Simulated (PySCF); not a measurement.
**C₂H₇GaGe: NMR shifts at several levels of theory**

Aim: compute the NMR shifts of C₂H₇GaGe (`C=[C]([GaH2])[GeH3]`) at several levels, and see how far they spread and what each costs.

Programs: PySCF 2.14.0, with density-fitted response routines of our own. Each step states its level of theory. These are calculated values for one molecule in the gas phase, unless marked as measured. Atoms are numbered from 0 throughout.

1 further run of the same task is left out (for a known fault of the program). Runs told in other sessions of the task aren't counted.

**1. The molecule as given**

11 atoms, charge 0, multiplicity 1; geometry from: GFN2-xTB. The atoms were then displaced at random by about 0.01 Å, so the start is not that level's minimum.

Bonds of the start (Å): C0–C1 1.31, C1–Ga2 2.00, C1–Ge3 1.92, C0–H4 1.12, C0–H5 1.08, Ga2–H6 1.60, Ga2–H7 1.61, Ge3–H8 1.50, Ge3–H9 1.52, Ge3–H10 1.51.

**2. Relaxing the molecule at PBE0-D3(BJ)/def2-SVP**

What the job is given:

```
{"job": {"xc": "PBE0", "basis": "def2-SVP", "d3": "d3bj", "grid": 1, "shake": 0.01, "kind": "geom"}, "charge": 0, "multiplicity": 1}
C      0.002810     0.817990    -1.331510
C      0.055010     0.134260    -0.211730
Ga     1.926970    -0.390530     0.251980
Ge    -1.487580    -0.336990     0.824500
H     -0.953970     1.199890    -1.762210
H      0.878500     1.096950    -1.904760
H      2.412230    -1.242930     1.517960
H      3.060060     0.120650    -0.775290
H     -1.648740    -1.821330     0.965580
H     -2.758950     0.196650     0.179610
H     -1.448210     0.199550     2.230210
```

Run with:

```console
OMP_NUM_THREADS=1 python probes_run.py task.json out
```

This one command runs all jobs of the session in turn.

The log of the run:

```text
step   0  E = -4081.04077506  max force = 0.031996
step   1  E = -4081.04600333  max force = 0.007701
step   2  E = -4081.04631936  max force = 0.002547
step   3  E = -4081.04634835  max force = 0.001114
step   4  E = -4081.04638106  max force = 0.000411
step   5  E = -4081.04638638  max force = 0.000227
optimisation converged
```

Run time: 45 s. Hardware: 1 thread of Arm Neoverse V1, shared host; peak memory 0.5 GiB.

Along the way:

```
step  energy from step 0 (eV)  largest force component (eV/Å)
   0                   0.0000                          1.6453
   1                  -0.1423                          0.3960
   2                  -0.1509                          0.1310
   3                  -0.1517                          0.0573
   4                  -0.1525                          0.0211
   5                  -0.1527                          0.0117
```

Close pairs (by a distance rule), those that changed most:

```csv
bond,before (Å),after (Å),change (Å)
Ge3–H8,1.500,1.542,+0.042
Ga2–H7,1.613,1.574,-0.039
C1–Ga2,1.999,1.961,-0.038
Ge3–H10,1.505,1.542,+0.037
C0–C1,1.313,1.346,+0.033
Ga2–H6,1.601,1.572,-0.030
C1–Ge3,1.917,1.946,+0.029
Ge3–H9,1.522,1.543,+0.021
```

The final coordinates are the input of the step that follows.

```
                         at the end point                value
  point group (found at 0.08 Å tolerance)                   Cs
rotational constants (GHz, main isotopes)  5.726, 1.120, 0.948
                        dipole moment (D)                 0.79
```

**3. Shielding tensors: PBE0/pcSseg-2**

What the job is given:

```
{"job": {"kind": "nmr", "xc": "PBE0", "basis": "pcSseg-2", "pop": false}, "charge": 0, "multiplicity": 1}
C     -0.027425     0.849714    -1.366232
C      0.113425     0.132759    -0.235320
Ga     1.928292    -0.401642     0.280120
Ge    -1.456792    -0.338072     0.813658
H     -1.003330     1.194136    -1.739852
H      0.833573     1.135846    -1.987053
H      2.193655    -1.247248     1.577941
H      3.098540     0.055888    -0.667674
H     -1.578584    -1.870521     0.930885
H     -2.724551     0.226375     0.138684
H     -1.338501     0.236869     2.239231
```

With the program's defaults for keys left out, this is: GIAO PBE0/pcSseg-2 NMR shielding, non-relativistic, gas phase.

The log of the run:

```text
coarse grid: 42496 points
cycle   1  E = -4081.5889579432  dE = -1.159e+00  |g| = 1.497e+00  |ddm| = 2.335e+00
cycle   2  E = -4081.4624983992  dE =  1.265e-01  |g| = 1.874e+00  |ddm| = 8.975e-01
cycle   3  E = -4081.7089805592  dE = -2.465e-01  |g| = 1.688e-01  |ddm| = 6.037e-01
cycle   4  E = -4081.7112955993  dE = -2.315e-03  |g| = 7.856e-02  |ddm| = 9.310e-02
cycle   5  E = -4081.7119017111  dE = -6.061e-04  |g| = 9.138e-03  |ddm| = 3.338e-02
cycle   6  E = -4081.7119139249  dE = -1.221e-05  |g| = 6.014e-03  |ddm| = 9.128e-03
cycle   7  E = -4081.7119226090  dE = -8.684e-06  |g| = 6.073e-04  |ddm| = 3.533e-03
final grid: 86352 points
cycle   8  E = -4081.7119165164  dE = -2.790e-08  |g| = 8.076e-04  |ddm| = 2.102e-03
cycle   9  E = -4081.7119164279  dE =  8.853e-08  |g| = 1.251e-03  |ddm| = 8.941e-04
cycle  10  E = -4081.7119165963  dE = -1.684e-07  |g| = 9.619e-05  |ddm| = 5.057e-04
cycle  11  E = -4081.7119165985  dE = -2.212e-09  |g| = 4.052e-05  |ddm| = 8.782e-05
cycle  12  E = -4081.7119165988  dE = -3.647e-10  |g| = 3.692e-06  |ddm| = 2.364e-05
converged SCF energy = -4081.7119165988

GIAO shielding tensors (ppm)
atom      isotropic    diamagn.    paramagn.     s11        s22        s33       span
  0 C       16.443     250.792    -234.349   -106.575     19.190    136.716    243.291
  1 C       13.220     246.554    -233.334    -95.072    -51.594    186.326    281.398
  2 Ga    1188.555    2639.294   -1450.739   1047.430   1166.229   1352.006    304.576
  3 Ge    1529.298    2756.089   -1226.791   1392.659   1538.907   1656.328    263.669
  4 H       23.700      30.201      -6.501     20.297     22.408     28.395      8.099
  5 H       24.025      29.802      -5.777     20.843     22.417     28.816      7.973
  6 H       25.019      28.564      -3.546     20.399     21.028     33.628     13.229
  7 H       25.242      28.356      -3.114     20.120     21.355     34.249     14.129
  8 H       26.817      28.896      -2.079     20.938     22.499     37.014     16.076
  9 H       27.086      28.809      -1.723     21.369     22.490     37.398     16.028
 10 H       26.818      28.894      -2.076     20.943     22.493     37.019     16.076
```

Run time: 43 s. Hardware: 1 thread of Arm Neoverse V1, shared host; peak memory 1.3 GiB.

Shifts follow as δ = σ(reference) − σ, with reference shieldings (ppm) from runs at the same level and on the same kind of geometry: 1H TMS 31.25, 13C TMS 184.1, 73Ge GeMe4 1337, 71Ga GaH4- 1718. The references are single molecules in the gas phase. Shifts against hydride references such as AlH4− lie on their own scale. Atoms listed in one row are averaged.

```csv
atoms,environment,σ (ppm),δ (ppm)
C1,fully substituted alkene carbon,13.2,170.9
C0,terminal =CH2 carbon,16.4,167.7
H4,hydrogen on a terminal =CH2 carbon,23.70,7.54
H5,hydrogen on a terminal =CH2 carbon,24.03,7.22
"H6, H7",hydrogen on a Ga bonded to C,25.13,6.11
"H8, H9, H10",hydrogen on a germanium bonded to C,26.91,4.34
Ga2,"Ga bonded to C, 2 H",1189,529
Ge3,"germanium bonded to C, 3 H",1529,-192
```

**4. NMR shieldings: mPW1PW91/pcSseg-2**

The job, as its differences from that of step 3:

```diff
@@ -1,2 +1,2 @@
-{"job": {"kind": "nmr", "xc": "PBE0", "basis": "pcSseg-2", "pop": false}, "charge": 0, "multiplicity": 1}
+{"job": {"kind": "nmr", "xc": "mPW1PW91", "basis": "pcSseg-2", "pop": false}, "charge": 0, "multiplicity": 1}
 C     -0.027425     0.849714    -1.366232
```

With the program's defaults for keys left out, this is: GIAO mPW1PW91/pcSseg-2 NMR shielding, non-relativistic, gas phase.

The log of the run:

```text
coarse grid: 42496 points
cycle   1  E = -4082.5222104871  dE = -1.155e+00  |g| = 1.475e+00  |ddm| = 2.327e+00
cycle   2  E = -4082.3975944858  dE =  1.246e-01  |g| = 1.849e+00  |ddm| = 9.008e-01
cycle   3  E = -4082.6398881168  dE = -2.423e-01  |g| = 1.677e-01  |ddm| = 6.051e-01
cycle   4  E = -4082.6421761437  dE = -2.288e-03  |g| = 7.789e-02  |ddm| = 9.306e-02
cycle   5  E = -4082.6427734888  dE = -5.973e-04  |g| = 9.332e-03  |ddm| = 3.347e-02
cycle   6  E = -4082.6427868745  dE = -1.339e-05  |g| = 6.032e-03  |ddm| = 9.377e-03
cycle   7  E = -4082.6427955013  dE = -8.627e-06  |g| = 6.207e-04  |ddm| = 3.505e-03
final grid: 86352 points
cycle   8  E = -4082.6427816012  dE = -3.023e-08  |g| = 8.144e-04  |ddm| = 2.301e-03
cycle   9  E = -4082.6427815082  dE =  9.300e-08  |g| = 1.269e-03  |ddm| = 9.160e-04
cycle  10  E = -4082.6427816841  dE = -1.760e-07  |g| = 9.535e-05  |ddm| = 5.238e-04
cycle  11  E = -4082.6427816863  dE = -2.179e-09  |g| = 4.137e-05  |ddm| = 8.810e-05
cycle  12  E = -4082.6427816867  dE = -3.856e-10  |g| = 3.671e-06  |ddm| = 2.435e-05
converged SCF energy = -4082.6427816867

GIAO shielding tensors (ppm)
atom      isotropic    diamagn.    paramagn.     s11        s22        s33       span
  0 C       16.010     251.043    -235.033   -107.669     19.242    136.458    244.127
  1 C       12.679     246.020    -233.341    -95.565    -51.828    185.430    280.995
  2 Ga    1185.576    2639.866   -1454.290   1046.848   1161.428   1348.452    301.603
  3 Ge    1522.294    2756.546   -1234.252   1387.401   1531.655   1647.825    260.424
  4 H       23.783      30.231      -6.448     20.376     22.478     28.494      8.118
  5 H       24.093      29.804      -5.711     20.907     22.484     28.888      7.980
  6 H       25.090      28.660      -3.570     20.469     21.093     33.708     13.238
  7 H       25.307      28.436      -3.129     20.190     21.404     34.326     14.136
  8 H       26.876      28.960      -2.084     21.004     22.558     37.067     16.063
  9 H       27.140      28.875      -1.735     21.419     22.553     37.448     16.029
 10 H       26.878      28.959      -2.081     21.010     22.551     37.073     16.063
```

Wall time 43 s (1 thread of Arm Neoverse V1, shared host); peak memory 1.3 GiB.

In short: δ C1 170.8, C0 167.5, Ga2 525, Ge3 -192, H4 7.51, H5 7.20 ppm.

**5. NMR shieldings: WP04/pcSseg-2**

The job, as its differences from that of step 4:

```diff
@@ -1,2 +1,2 @@
-{"job": {"kind": "nmr", "xc": "mPW1PW91", "basis": "pcSseg-2", "pop": false}, "charge": 0, "multiplicity": 1}
+{"job": {"kind": "nmr", "xc": "WP04", "basis": "pcSseg-2", "pop": false}, "charge": 0, "multiplicity": 1}
 C     -0.027425     0.849714    -1.366232
```

Method: GIAO WP04/pcSseg-2 NMR shielding, non-relativistic, gas phase.

The log of the run:

```text
coarse grid: 42496 points
cycle   1  E = -4106.2945384032  dE = -1.154e+00  |g| = 7.367e-01  |ddm| = 2.304e+00
cycle   2  E = -4106.1445534365  dE =  1.500e-01  |g| = 9.566e-01  |ddm| = 1.062e+00
cycle   3  E = -4106.3681239417  dE = -2.236e-01  |g| = 2.090e-01  |ddm| = 8.122e-01
cycle   4  E = -4106.3771996704  dE = -9.076e-03  |g| = 8.066e-02  |ddm| = 1.633e-01
cycle   5  E = -4106.3786244926  dE = -1.425e-03  |g| = 2.827e-02  |ddm| = 5.990e-02
cycle   6  E = -4106.3788275667  dE = -2.031e-04  |g| = 8.030e-03  |ddm| = 1.954e-02
cycle   7  E = -4106.3788336901  dE = -6.123e-06  |g| = 2.640e-03  |ddm| = 3.842e-03
final grid: 86352 points
cycle   8  E = -4106.3788071957  dE =  7.931e-07  |g| = 4.311e-03  |ddm| = 4.274e-03
cycle   9  E = -4106.3788035561  dE =  3.640e-06  |g| = 7.346e-03  |ddm| = 4.097e-03
cycle  10  E = -4106.3788086501  dE = -5.094e-06  |g| = 8.116e-04  |ddm| = 2.853e-03
cycle  11  E = -4106.3788088017  dE = -1.517e-07  |g| = 1.258e-04  |ddm| = 4.988e-04
cycle  12  E = -4106.3788088057  dE = -3.961e-09  |g| = 1.851e-05  |ddm| = 8.637e-05
cycle  13  E = -4106.3788088057  dE = -4.547e-11  |g| = 2.297e-06  |ddm| = 9.267e-06
converged SCF energy = -4106.3788088057

GIAO shielding tensors (ppm)
atom      isotropic    diamagn.    paramagn.     s11        s22        s33       span
  0 C        9.795     252.753    -242.958   -117.387     18.567    128.204    245.591
  1 C       -0.348     249.980    -250.327   -105.686    -64.431    169.074    274.760
  2 Ga    1220.159    2645.136   -1424.978   1114.601   1203.015   1342.859    228.258
  3 Ge    1463.913    2761.633   -1297.721   1345.680   1471.453   1574.605    228.925
  4 H       24.589      30.990      -6.401     21.319     23.277     29.171      7.852
  5 H       24.809      30.570      -5.761     21.716     23.289     29.423      7.708
  6 H       26.225      29.404      -3.180     21.543     22.238     34.893     13.350
  7 H       26.429      29.293      -2.864     21.457     22.333     35.496     14.039
  8 H       27.711      29.616      -1.905     22.049     23.502     37.583     15.534
  9 H       27.922      29.675      -1.753     22.349     23.500     37.915     15.566
 10 H       27.712      29.614      -1.901     22.054     23.495     37.588     15.534
```

It took 44 s on 1 thread of Arm Neoverse V1, shared host; peak memory 1.3 GiB.

This run: δ C1 172.4, C0 162.3, Ga2 446, Ge3 -182, H4 7.02, H5 6.80 ppm.

**6. Shielding tensors: B97-2/pcSseg-2**

The job, as its differences from that of step 5:

```diff
@@ -1,2 +1,2 @@
-{"job": {"kind": "nmr", "xc": "WP04", "basis": "pcSseg-2", "pop": false}, "charge": 0, "multiplicity": 1}
+{"job": {"kind": "nmr", "xc": "B97-2", "basis": "pcSseg-2", "pop": false}, "charge": 0, "multiplicity": 1}
 C     -0.027425     0.849714    -1.366232
```

With the program's defaults for keys left out, this is: GIAO B97-2/pcSseg-2 NMR shielding, non-relativistic, gas phase.

The log of the run:

```text
coarse grid: 42496 points
cycle   1  E = -4083.2459954437  dE = -1.176e+00  |g| = 1.282e+00  |ddm| = 2.326e+00
cycle   2  E = -4083.1369718859  dE =  1.090e-01  |g| = 1.598e+00  |ddm| = 8.469e-01
cycle   3  E = -4083.3383192056  dE = -2.013e-01  |g| = 1.789e-01  |ddm| = 5.907e-01
cycle   4  E = -4083.3413554898  dE = -3.036e-03  |g| = 7.545e-02  |ddm| = 1.059e-01
cycle   5  E = -4083.3420153643  dE = -6.599e-04  |g| = 1.123e-02  |ddm| = 3.698e-02
cycle   6  E = -4083.3420400022  dE = -2.464e-05  |g| = 6.192e-03  |ddm| = 1.046e-02
cycle   7  E = -4083.3420485303  dE = -8.528e-06  |g| = 6.705e-04  |ddm| = 3.548e-03
final grid: 86352 points
cycle   8  E = -4083.3420327390  dE = -3.472e-08  |g| = 9.353e-04  |ddm| = 2.291e-03
cycle   9  E = -4083.3420325820  dE =  1.571e-07  |g| = 1.543e-03  |ddm| = 1.034e-03
cycle  10  E = -4083.3420328420  dE = -2.601e-07  |g| = 1.208e-04  |ddm| = 6.251e-04
cycle  11  E = -4083.3420328454  dE = -3.425e-09  |g| = 5.099e-05  |ddm| = 1.078e-04
cycle  12  E = -4083.3420328461  dE = -6.203e-10  |g| = 4.390e-06  |ddm| = 3.061e-05
converged SCF energy = -4083.3420328461

GIAO shielding tensors (ppm)
atom      isotropic    diamagn.    paramagn.     s11        s22        s33       span
  0 C       20.229     251.335    -231.106   -100.246     24.354    136.577    236.823
  1 C       16.354     246.929    -230.575    -88.532    -46.475    184.068    272.600
  2 Ga    1199.803    2640.545   -1440.742   1068.665   1177.511   1353.233    284.568
  3 Ge    1519.800    2757.288   -1237.489   1386.091   1529.381   1643.927    257.835
  4 H       23.898      30.297      -6.399     20.595     22.594     28.505      7.910
  5 H       24.207      29.866      -5.660     21.075     22.601     28.944      7.869
  6 H       25.225      28.773      -3.547     20.610     21.231     33.835     13.225
  7 H       25.451      28.547      -3.096     20.349     21.549     34.455     14.106
  8 H       26.973      29.084      -2.111     21.146     22.692     37.080     15.934
  9 H       27.238      29.007      -1.768     21.572     22.687     37.456     15.884
 10 H       26.974      29.082      -2.108     21.152     22.685     37.085     15.934
```

Run time: 42 s. Hardware: 1 thread of Arm Neoverse V1, shared host; peak memory 1.3 GiB.

This run: δ C1 167.1, C0 163.2, Ga2 513, Ge3 -191, H4 7.46, H5 7.15 ppm.

**7. Shielding tensors: BHandHLYP/pcSseg-2**

The job, as its differences from that of step 6:

```diff
@@ -1,2 +1,2 @@
-{"job": {"kind": "nmr", "xc": "B97-2", "basis": "pcSseg-2", "pop": false}, "charge": 0, "multiplicity": 1}
+{"job": {"kind": "nmr", "xc": "BHandHLYP", "basis": "pcSseg-2", "pop": false}, "charge": 0, "multiplicity": 1}
 C     -0.027425     0.849714    -1.366232
```

Method: GIAO BHandHLYP/pcSseg-2 NMR shielding, non-relativistic, gas phase.

The log of the run:

```text
coarse grid: 42496 points
cycle   1  E = -4082.1396855955  dE = -1.180e+00  |g| = 1.206e+00  |ddm| = 2.282e+00
cycle   2  E = -4082.1228344133  dE =  1.685e-02  |g| = 1.263e+00  |ddm| = 6.459e-01
cycle   3  E = -4082.2212468727  dE = -9.841e-02  |g| = 1.090e-01  |ddm| = 3.491e-01
cycle   4  E = -4082.2220284446  dE = -7.816e-04  |g| = 4.303e-02  |ddm| = 4.446e-02
cycle   5  E = -4082.2221452481  dE = -1.168e-04  |g| = 5.158e-03  |ddm| = 1.315e-02
cycle   6  E = -4082.2221498294  dE = -4.581e-06  |g| = 1.004e-03  |ddm| = 6.037e-03
final grid: 86352 points
cycle   7  E = -4082.2221363665  dE =  8.560e-08  |g| = 1.264e-03  |ddm| = 1.847e-03
cycle   8  E = -4082.2221360939  dE =  2.726e-07  |g| = 1.703e-03  |ddm| = 1.607e-03
cycle   9  E = -4082.2221366983  dE = -6.044e-07  |g| = 3.870e-05  |ddm| = 9.479e-04
cycle  10  E = -4082.2221366986  dE = -2.665e-10  |g| = 2.247e-05  |ddm| = 3.387e-05
converged SCF energy = -4082.2221366986

GIAO shielding tensors (ppm)
atom      isotropic    diamagn.    paramagn.     s11        s22        s33       span
  0 C       16.967     249.301    -232.334   -114.898     26.612    139.188    254.086
  1 C       12.384     247.524    -235.140   -100.850    -53.280    191.284    292.134
  2 Ga    1252.908    2638.725   -1385.816   1134.196   1230.927   1393.603    259.407
  3 Ge    1555.732    2754.698   -1198.967   1426.498   1565.474   1675.223    248.724
  4 H       24.049      30.451      -6.402     20.629     22.586     28.932      8.302
  5 H       24.360      30.154      -5.794     21.067     22.588     29.426      8.359
  6 H       25.540      28.699      -3.159     20.749     21.581     34.289     13.539
  7 H       25.753      28.555      -2.803     20.754     21.606     34.899     14.145
  8 H       27.192      29.009      -1.817     21.318     22.841     37.417     16.099
  9 H       27.407      28.949      -1.542     21.632     22.868     37.721     16.089
 10 H       27.193      29.007      -1.814     21.323     22.835     37.423     16.100
```

It took 41 s on 1 thread of Arm Neoverse V1, shared host; peak memory 1.2 GiB.

In short: δ C1 171.9, C0 167.3, Ga2 493, Ge3 -184, H4 7.40, H5 7.09 ppm.

**8. Nuclear shieldings: CAM-B3LYP/pcSseg-2**

The job, as its differences from that of step 7:

```diff
@@ -1,2 +1,2 @@
-{"job": {"kind": "nmr", "xc": "BHandHLYP", "basis": "pcSseg-2", "pop": false}, "charge": 0, "multiplicity": 1}
+{"job": {"kind": "nmr", "xc": "CAM-B3LYP", "basis": "pcSseg-2", "pop": false}, "charge": 0, "multiplicity": 1}
 C     -0.027425     0.849714    -1.366232
```

Level: GIAO CAM-B3LYP/pcSseg-2 NMR shielding, non-relativistic, gas phase.

The log of the run:

```text
coarse grid: 42496 points
cycle   1  E = -4082.4179432238  dE = -1.156e+00  |g| = 1.499e+00  |ddm| = 2.293e+00
cycle   2  E = -4082.3498315129  dE =  6.811e-02  |g| = 1.762e+00  |ddm| = 7.875e-01
cycle   3  E = -4082.5343723241  dE = -1.845e-01  |g| = 1.403e-01  |ddm| = 4.595e-01
cycle   4  E = -4082.5353889759  dE = -1.017e-03  |g| = 6.237e-02  |ddm| = 4.825e-02
cycle   5  E = -4082.5356228096  dE = -2.338e-04  |g| = 4.749e-03  |ddm| = 1.688e-02
cycle   6  E = -4082.5356280255  dE = -5.216e-06  |g| = 1.629e-03  |ddm| = 7.880e-03
final grid: 86352 points
cycle   7  E = -4082.5356114057  dE =  3.442e-08  |g| = 2.063e-03  |ddm| = 2.470e-03
cycle   8  E = -4082.5356111219  dE =  2.838e-07  |g| = 2.833e-03  |ddm| = 2.183e-03
cycle   9  E = -4082.5356120788  dE = -9.569e-07  |g| = 2.382e-04  |ddm| = 1.066e-03
cycle  10  E = -4082.5356120889  dE = -1.014e-08  |g| = 2.373e-05  |ddm| = 1.449e-04
cycle  11  E = -4082.5356120891  dE = -1.392e-10  |g| = 8.692e-06  |ddm| = 2.506e-05
converged SCF energy = -4082.5356120891

GIAO shielding tensors (ppm)
atom      isotropic    diamagn.    paramagn.     s11        s22        s33       span
  0 C       13.752     249.017    -235.265   -114.552     19.525    136.283    250.835
  1 C        7.253     247.051    -239.798   -105.208    -59.608    186.575    291.783
  2 Ga    1144.980    2638.766   -1493.786    988.544   1105.664   1340.732    352.189
  3 Ge    1510.764    2755.039   -1244.274   1369.669   1522.528   1640.096    270.427
  4 H       23.906      30.476      -6.570     20.488     22.614     28.615      8.126
  5 H       24.233      30.250      -6.017     21.052     22.610     29.037      7.985
  6 H       25.104      28.348      -3.244     20.494     21.157     33.660     13.166
  7 H       25.337      28.281      -2.945     20.320     21.424     34.267     13.947
  8 H       26.962      28.667      -1.705     21.097     22.627     37.162     16.065
  9 H       27.211      28.671      -1.460     21.466     22.668     37.500     16.034
 10 H       26.963      28.665      -1.702     21.102     22.620     37.168     16.066
```

Wall time 61 s (1 thread of Arm Neoverse V1, shared host); peak memory 1.5 GiB.

In short: δ C1 175.3, C0 168.8, Ga2 561, Ge3 -198, H4 7.43, H5 7.10 ppm.

(Part 1 of 2 ends here.)
